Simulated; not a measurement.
# H9OPSi3, SMILES [SiH3]O[SiH]([SiH3])P: a geometry optimisation

Computed with the program's Python interface.

Contents of `h9opsi3.xyz`:
```text
14

Si    2.45850   -0.35580    0.84330
O     1.01090   -0.87130    0.22720
Si   -0.19990   -0.31890   -0.76010
Si   -1.27090    1.53190    0.13370
P    -1.62420   -2.00310   -1.04470
H     3.04270   -1.41520    1.69890
H     2.22290    0.86370    1.65280
H     3.38250   -0.02940   -0.26870
H     0.36990    0.01180   -2.09110
H    -0.30960    2.65520    0.30660
H    -2.36990    1.98020   -0.76450
H    -1.85750    1.20250    1.46150
H    -2.18690   -1.98760    0.25270
H    -2.66840   -1.26400   -1.64760
```

Script `opt_h9opsi3.py`:
```python
"""Relax the H9OPSi3 molecule."""

import itertools

import dft as az
from ase.data import atomic_numbers, covalent_radii
import numpy as np

h9opsi3 = az.Crystal.molecule_from_extxyz("h9opsi3.xyz")

setup = h9opsi3.calculation()
setup = setup.basis(gaussian="cc-pVDZ")
setup = setup.functional("pbe0")
symbols = [site.symbol for site in h9opsi3.cartesian_sites]
start = np.array([site.position_ang for site in h9opsi3.cartesian_sites], dtype=float)
summary = setup.relax(force_tolerance=0.02, max_steps=100).run(threads=1, backend="cpu").report
end = np.array(summary["positions_ang"])

print("reference energy %16.6f eV" % summary["reference_energy_ev"])
print("total energy     %16.6f eV" % summary["free_energy_ev"])
print("occupied orbitals outside the frozen core (up, down):", summary["n_occupied"], " frozen:", summary["n_frozen"], " virtual:", summary["n_virtual"])

# pairs closer than 1.2 times the sum of covalent radii, before or after
radius = [covalent_radii[atomic_numbers[s]] for s in symbols]
span = lambda where, i, j: np.linalg.norm(where[i] - where[j])
bonded = [(i, j) for i, j in itertools.combinations(range(len(symbols)), 2) if min(span(start, i, j), span(end, i, j)) < 1.2 * (radius[i] + radius[j])]
print("pair        before    after (A)")
for i, j in bonded:
    print(f"{symbols[i]}{i}-{symbols[j]}{j}".ljust(10), f"{span(start, i, j):8.4f} {span(end, i, j):8.4f}")

charges = summary["charge_distribution"]
dipole = np.array(charges["dipole_moment_e_ang"]) * 4.803205
print("dipole (D): {:.3f} {:.3f} {:.3f}, length {:.3f}".format(*dipole, np.linalg.norm(dipole)))
print("atom  Mulliken   Lowdin")
for symbol, m, l in zip(symbols, charges["mulliken_charges_e"], charges["lowdin_charges_e"]):
    print(f"{symbol:4s} {m:9.3f} {l:8.3f}")
with open("h9opsi3_opt.xyz", "w") as handle:
    handle.write(f"{len(symbols)}\nrelaxed H9OPSi3\n")
    handle.writelines(f"{s:2s} {x:11.6f} {y:11.6f} {z:11.6f}\n" for s, (x, y, z) in zip(symbols, end))
```

```console
$ python opt_h9opsi3.py
reference energy    -35100.987063 eV
total energy        -35100.987063 eV
occupied orbitals outside the frozen core (up, down): [37, 37]  frozen: 0  virtual: [94, 94]
pair        before    after (A)
Si0-O1       1.6556   1.6826
Si0-H5       1.4818   1.4940
Si0-H6       1.4826   1.4998
Si0-H7       1.4822   1.4991
O1-Si2       1.6571   1.6884
Si2-Si3      2.3176   2.3548
Si2-P4       2.2240   2.2704
Si2-H8       1.4851   1.5052
Si3-H9       1.4886   1.5015
Si3-H10      1.4885   1.5011
Si3-H11      1.4885   1.5001
P4-H12       1.4143   1.4343
P4-H13       1.4143   1.4360
dipole (D): -0.047 0.957 0.086, length 0.962
atom  Mulliken   Lowdin
Si       0.446    0.176
O       -0.533    0.040
Si       0.396   -0.063
Si       0.041    0.107
P       -0.126    0.139
H       -0.051   -0.058
H       -0.064   -0.065
H       -0.061   -0.063
H       -0.049   -0.056
H       -0.025   -0.041
H       -0.027   -0.039
H       -0.024   -0.038
H        0.041   -0.021
H        0.035   -0.016
```

`h9opsi3_opt.xyz`, as written:
```text
14
relaxed H9OPSi3
Si    2.491792   -0.334017    0.842920
O     1.016210   -0.881535    0.247887
Si   -0.236080   -0.345982   -0.749864
Si   -1.273548    1.555871    0.173131
P    -1.632033   -2.118240   -1.005007
H     3.062055   -1.427788    1.685751
H     2.288668    0.898468    1.673091
H     3.423680   -0.014047   -0.286880
H     0.302362   -0.021422   -2.117519
H    -0.309618    2.695874    0.333413
H    -2.386977    1.994855   -0.732849
H    -1.849496    1.219698    1.516876
H    -2.347303   -1.875334    0.214295
H    -2.549612   -1.346403   -1.795244
```

Notes:
- Total energies depend on the basis set; only differences at equal settings carry meaning.
- The end point is the stationary point reached from this start; no frequency run checks that it is a minimum, and the basis set is modest.
- The Löwdin charges here are taken after orthogonalising the functions within each atom; they differ from plain Löwdin charges, and their signs can be unphysical.
- Run time: 2 min on 1 thread of Arm Neoverse V1, on a shared host, peak memory 0.44 GiB.
